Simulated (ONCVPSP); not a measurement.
**C: generating and testing an ONCV potential**

Do these settings give a usable potential? It is generated, then checked for transferability, scattering, ghosts and hardness.

The numbers are computed with ONCVPSP 4.0.1.1 (patched build) (PBEsol, scalar-relativistic, spin-unpolarised reference atom).

## Step 1: Settings

Typed settings, in words:

| Property | Result |
| --- | --- |
| element | carbon (C, Z = 6) |
| type | optimised norm-conserving Vanderbilt (ONCV) |
| frozen core | [He] |
| valence charge | 4 |
| reference configuration | 2s2 2p2 |
| partial waves | 2s: rc 1.30 bohr, ncon 4, nbas 8, qcut 4.9 1/bohr, local; 2p: rc 2.05 bohr, ncon 4, nbas 7, qcut 5.3 1/bohr, 2 projectors, debl 3.5 Ha |
| local potential | the s channel |
| core correction | Teter function fitted to the true core (icmod 2), fcfact 0.2 |

## Step 2: Generating the potential

C.dat

```
# ATOM AND REFERENCE CONFIGURATION
# atsym  z   nc   nv     iexc    psfile
  C 6.00    1    2  -116133      upf
#
#   n    l    f
    1    0    2.00
    2    0    2.00
    2    1    2.00
#
# PSEUDOPOTENTIAL AND OPTIMIZATION
# lmax
    1
#
#   l,   rc,      ep,       ncon, nbas, qcut
    0    1.30    0.00    4    8    4.90
    1    2.05    0.00    4    7    5.30
#
# LOCAL POTENTIAL
# lloc, lpopt,  rc(5),   dvloc0
    0    5    1.30    0.00
#
# VANDERBILT-KLEINMAN-BYLANDER PROJECTORs
# l, nproj, debl
    0    0    1.40
    1    2    3.50
#
# MODEL CORE CHARGE
# icmod, fcfact, rcfact
    2    0.20    0.80
#
# LOG DERIVATIVE ANALYSIS
# epsh1, epsh2, depsh
   -2.00    5.00    0.02
#
# OUTPUT GRID
# rlmax, drl
    6.00    0.01
#
# TEST CONFIGURATIONS
# ncnf
    4
# nvcnf
#   n    l    f
    2
    2    0    2.00
    2    1    1.00
#
    2
    2    0    2.00
    2    1    0.00
#
    2
    2    0    1.00
    2    1    0.00
#
    2
    2    0    1.00
    2    1    3.00
#
```

Run with:

```
$ oncvpsp.x < C.dat > C.out
```

Output in C.out (without the consistency checks and plot data):

```text
ONCVPSP  (Optimized Norm-Conservinng Vanderbilt PSeudopotential)
scalar-relativistic version 4.0.1.1, modified

#   n    l    f        energy (Ha)
    1    0    2.00    -9.9974744E+00
    2    0    2.00    -5.0156560E-01
    2    1    2.00    -1.9233060E-01

Reference configufation results
  iterations    25
  all-electron total energy (Ha)   -3.75933575D+01

Begin loop to  construct optimized pseudo wave functions
and semi-local pseudopoentials for all angular momenta

Calculating optimized projector #   1

 for l=   0

    Fraction of norm inside rc  0.401657
    Optimizing pswf for qcut=   4.91 a_B^-1,  ecut=  12.06 Ha
    Residual kinetic energy error=  2.52D-03 Ha

    Energy error per electron        Cutoff
         Ha          eV             Ha
         0.01000     0.27211        8.07
         0.00100     0.02721       24.21
         0.00010     0.00272       92.51
         0.00001     0.00027      109.42

   Wellstate for l =  1  n =  5
     eigenvalue =   3.3077
     asymptotic potential =   3.8077
     half-point radius =  3.8608

Calculating optimized projector #   1

 for l=   1

    Fraction of norm inside rc  0.679652
    Optimizing pswf for qcut=   5.30 a_B^-1,  ecut=  14.03 Ha
    Residual kinetic energy error=  1.40D-04 Ha

    Energy error per electron        Cutoff
         Ha          eV             Ha
         0.01000     0.27211        8.89
         0.00100     0.02721       11.73
         0.00010     0.00272       15.00
         0.00001     0.00027       33.88

Calculating optimized projector #   2

 for l=   1

    Fraction of norm inside rc  0.183075
    Optimizing pswf for qcut=   5.30 a_B^-1,  ecut=  14.03 Ha
    Residual kinetic energy error=  8.43D-03 Ha

    Energy error per electron        Cutoff
         Ha          eV             Ha
         0.01000     0.27211       13.76
         0.00100     0.02721       36.70
         0.00010     0.00272       47.54
         0.00001     0.00027       55.46

Construct Vanderbilt / Kleinmman-Bylander projectors

B matrix Hermiticity error, ll=   1
   1   2    1.8866E-05

  Orthonormal projector coefficients -3.5671E+00 -1.1252E+00

Model core correction analysis
  based on d2Exc/dn_idn_j

d2excae - all-electron derivatives

   -5.004443D-02   -4.286512D-02
   -4.286881D-02   -4.054917D-02

d2excps - pseudofunction derivatives with no core correction

   -5.017759D-02   -4.481605D-02
   -4.481762D-02   -4.217549D-02

rms 2nd derivative error    1.602077E-03

amplitude prefactor, scale prefactor
    5.9449    1.2942

d2excps - pseudofunction derivatives with core correction

   -4.851563D-02   -4.420446D-02
   -4.420611D-02   -4.189471D-02

rms 2nd derivative error    1.390136E-03

Pseudoatom total energy   -5.324214

Diagnostic tests using Vanderbilt-Kleinman-Bylander pseudopotentials
  1 or more projectors used as specified by nproj input data

   l    rcore       rmatch      e in        delta e   norm test  slope test

   0   1.3047798   1.3443958  -0.5015656  -0.0000047   0.9999992   1.0000286

   1   2.0558137   2.1182327  -0.1923306  -0.0000008   1.0000023   1.0000083
   1   2.0558137   2.1182327   3.3076694   0.0000088   1.0000215   1.0000215

 Testing for bound ghosts
   n   l    E NL Schr. Eq   E Basis Diag.   E Cutoff

   2   1       -0.192331       -0.189838     52.50

 Testing for highly-localized positive-energy ghosts
       l    <radius>/rc     E Basis Diag.   E Cutoff

Test configuration 0

   n   l     f        eae           eps        diff
   1   0  2.0000   -9.99747441
   2   0  2.0000   -0.50156560   -0.50157028   -4.68D-06
   2   1  2.0000   -0.19233060   -0.19233138   -7.73D-07

    Total energies and differences
      AE_ref= -3.75933575D+01  AE_tst= -3.75933575D+01  dif=  0.00D+00
      PS_ref= -5.32421413D+00  PS_tst= -5.32421413D+00  dif= -2.66D-15
      PSP excitation error=  2.66D-15

Test configuration 1

   n   l     f        eae           eps        diff
   1   0  2.0000  -10.54785737
   2   0  2.0000   -0.94151944   -0.93947253    2.05D-03
   2   1  1.0000   -0.62131130   -0.61604004    5.27D-03

    Total energies and differences
      AE_ref= -3.75933575D+01  AE_tst= -3.71968820D+01  dif=  3.96D-01
      PS_ref= -5.32421413D+00  PS_tst= -4.92953490D+00  dif=  3.95D-01
      PSP excitation error=  1.80D-03

Test configuration 2

   n   l     f        eae           eps        diff
   1   0  2.0000  -11.28617539
   2   0  2.0000   -1.47651988   -1.46351243    1.30D-02

    Total energies and differences
      AE_ref= -3.75933575D+01  AE_tst= -3.63142155D+01  dif=  1.28D+00
      PS_ref= -5.32421413D+00  PS_tst= -4.06081831D+00  dif=  1.26D+00
      PSP excitation error=  1.57D-02

Test configuration 3

   n   l     f        eae           eps        diff
   1   0  2.0000  -12.14149460
   2   0  1.0000   -2.05186602   -2.03497087    1.69D-02

    Total energies and differences
      AE_ref= -3.75933575D+01  AE_tst= -3.45515773D+01  dif=  3.04D+00
      PS_ref= -5.32421413D+00  PS_tst= -2.31324357D+00  dif=  3.01D+00
      PSP excitation error=  3.08D-02

Test configuration 4

   n   l     f        eae           eps        diff
   1   0  2.0000  -10.03223772
   2   0  1.0000   -0.51835365   -0.51988508   -1.53D-03
   2   1  3.0000   -0.20829032   -0.20936585   -1.08D-03

    Total energies and differences
      AE_ref= -3.75933575D+01  AE_tst= -3.72836880D+01  dif=  3.10D-01
      PS_ref= -5.32421413D+00  PS_tst= -5.01430692D+00  dif=  3.10D-01
      PSP excitation error= -2.38D-04
```

Wall time 2.8 s (1 thread of Neoverse-N1, shared host).

All-electron and pseudo partial waves u(r) = r·R(r), from the program's wave files:

| r (bohr) | 2p AE | 2p PS |
| --- | --- | --- |
| 0.103 | 0.0496 | 0.0175 |
| 0.205 | 0.1498 | 0.0675 |
| 0.308 | 0.2624 | 0.1453 |
| 0.410 | 0.3675 | 0.2414 |
| 0.513 | 0.4597 | 0.3479 |
| 0.615 | 0.5353 | 0.4534 |
| 0.718 | 0.5964 | 0.5513 |
| 0.820 | 0.6422 | 0.6330 |
| 0.923 | 0.6747 | 0.6957 |
| 1.025 | 0.6950 | 0.7362 |
| 1.128 | 0.7055 | 0.7559 |
| 1.230 | 0.7074 | 0.7571 |
| 1.332 | 0.7027 | 0.7444 |
| 1.435 | 0.6925 | 0.7224 |
| 1.538 | 0.6780 | 0.6962 |
| 1.640 | 0.6604 | 0.6694 |
| 1.743 | 0.6402 | 0.6435 |
| 1.845 | 0.6185 | 0.6193 |
| 1.948 | 0.5954 | 0.5955 |
| 2.050 | 0.5718 | 0.5718 |
| 2.153 | 0.5476 | 0.5476 |
| 2.255 | 0.5235 | 0.5235 |
| 2.358 | 0.4994 | 0.4994 |
| 2.460 | 0.4758 | 0.4758 |
| 2.562 | 0.4526 | 0.4526 |
| 2.665 | 0.4299 | 0.4299 |

Densities times 4π (e/bohr³); a dash where the program caps the true core:

```
r (bohr)  pseudo valence  true core  model core
   0.103           1.146          –       12.88
   0.308           1.548          –       7.934
   0.513           2.143      4.642       2.867
   0.718           2.437     0.5276      0.5275
   0.923           2.354    0.06333     0.03233
   1.128           1.929   0.007859   6.171e-06
   1.332           1.364   0.001011   0.0001656
   1.538          0.9039  0.0001302   3.559e-06
   1.743          0.5919  1.717e-05   5.934e-06
   1.948           0.389  2.302e-06    7.99e-07
   2.153          0.2558      3e-07   3.558e-07
   2.358          0.1682          0           0
   2.562           0.111          0           0
```

## Step 3: Transferability, from the output's test configurations

Excitation and ionisation energies from 2s2 2p2, with the error of the potential.

| valence configuration | charge | ΔE all-electron (eV) | error AE − PS (meV) |
| --- | --- | --- | --- |
| 2s2 2p1 | +1 | 10.789 | +49 |
| 2s2 2p0 | +2 | 34.806 | +427 |
| 2s1 2p0 | +3 | 82.771 | +838 |
| 2s1 2p3 | 0 | 8.427 | -6.5 |

## Step 4: Does it scatter like the atom?

Taken from the files of the generation run. The phase is arctan(r·R′/R) of the radial function R, unwrapped, with energies in Ha. A pole is an energy at which the radial function vanishes at the test radius. The pseudo phase is shifted by a multiple of π to meet the all-electron one at the reference energy. Levels narrower than the energy grid can be missing from the poles. The last column is the largest difference on the grid between −0.5 and +0.5 Ha.

```tsv
channel	radius (bohr)	reference (Ha)	poles AE	poles PS	window around the reference with phases within 0.05 rad (Ha)	largest difference near zero (rad)
s	1.32	-0.50	2.30	2.02	below 2.6	0.005
p	2.08	-0.19	0.26, 3.93	0.27, 3.94	below 1.4	0.002
```

Phases (rad) along the scan:

```csv
E (Ha),s AE,s PS,p AE,p PS
-1.98,0.521,0.504,1.226,1.227
-1.62,0.226,0.210,1.165,1.165
-1.26,-0.159,-0.168,1.059,1.060
-0.90,-0.547,-0.550,0.827,0.829
-0.54,-0.851,-0.851,0.072,0.075
-0.18,-1.061,-1.062,-1.103,-1.103
0.18,-1.205,-1.208,-1.516,-1.515
0.54,-1.308,-1.314,-1.727,-1.723
0.90,-1.384,-1.395,-1.950,-1.939
1.26,-1.445,-1.460,-2.404,-2.370
1.62,-1.494,-1.516,-3.487,-3.436
1.98,-1.537,-1.566,-4.172,-4.158
2.34,-1.575,-1.613,-4.413,-4.409
2.70,-1.610,-1.662,-4.530,-4.529
3.06,-1.644,-1.716,-4.602,-4.602
3.42,-1.679,-1.780,-4.654,-4.654
3.78,-1.715,-1.862,-4.696,-4.696
4.14,-1.755,-1.982,-4.735,-4.733
4.50,-1.801,-2.177,-4.774,-4.770
4.86,-1.857,-2.538,-4.819,-4.809
```

## Step 5: Plane-wave cutoff and ghosts

Read off the output, the cutoffs (Ha) at which the residual kinetic energy of the hardest occupied pseudo-wave falls to 1 and 0.1 mHa per electron: 24 Ha and 93 Ha.

The program's own ghost test: no bound ghost flagged; no localised positive-energy state flagged.

Cutoff (Ha) at which the first wave of each channel reaches a given error (Ha per electron):

```csv
error,s,p
1.0e-02,8.1,8.9
3.2e-03,11.5,10.4
1.0e-03,24.2,11.7
3.2e-04,72.2,13.3
1.0e-04,92.5,15.0
3.2e-05,101.9,29.3
1.0e-05,109.4,33.9
```

## Step 6: Results

| quantity | value |
| --- | --- |
| cutoffs for 1 and 0.1 mHa per electron, occupied waves | 24 Ha and 93 Ha |
| bound ghosts | none found |
| GHOST(+) flags | none at low energy |
| largest test error (AE − PS) | +838 meV, for 2s1 2p0 |
| largest phase difference near zero energy, channels read | 0.005 rad |
| rms error of d²Exc/dn², without and with the model core | 1.60 and 1.39 mHa |

What this shows: By total energies transferability is poor: the largest error is 838 meV on 82.8 eV, for 2s1 2p0. That test lies far up in energy; among those under 40 eV, nearer to bonding, the largest error is 427 meV. The potential is of middling hardness: the looser tolerance needs 24 Ha. The tighter tolerance needs 93 Ha, and converged work needs a cutoff nearer that. At the looser tolerance the 2s wave is the slowest; 2p needs 12 Ha. No bound ghost shows below the valence levels. Near zero energy the phases of the channels with partial waves agree within 0.005 rad.
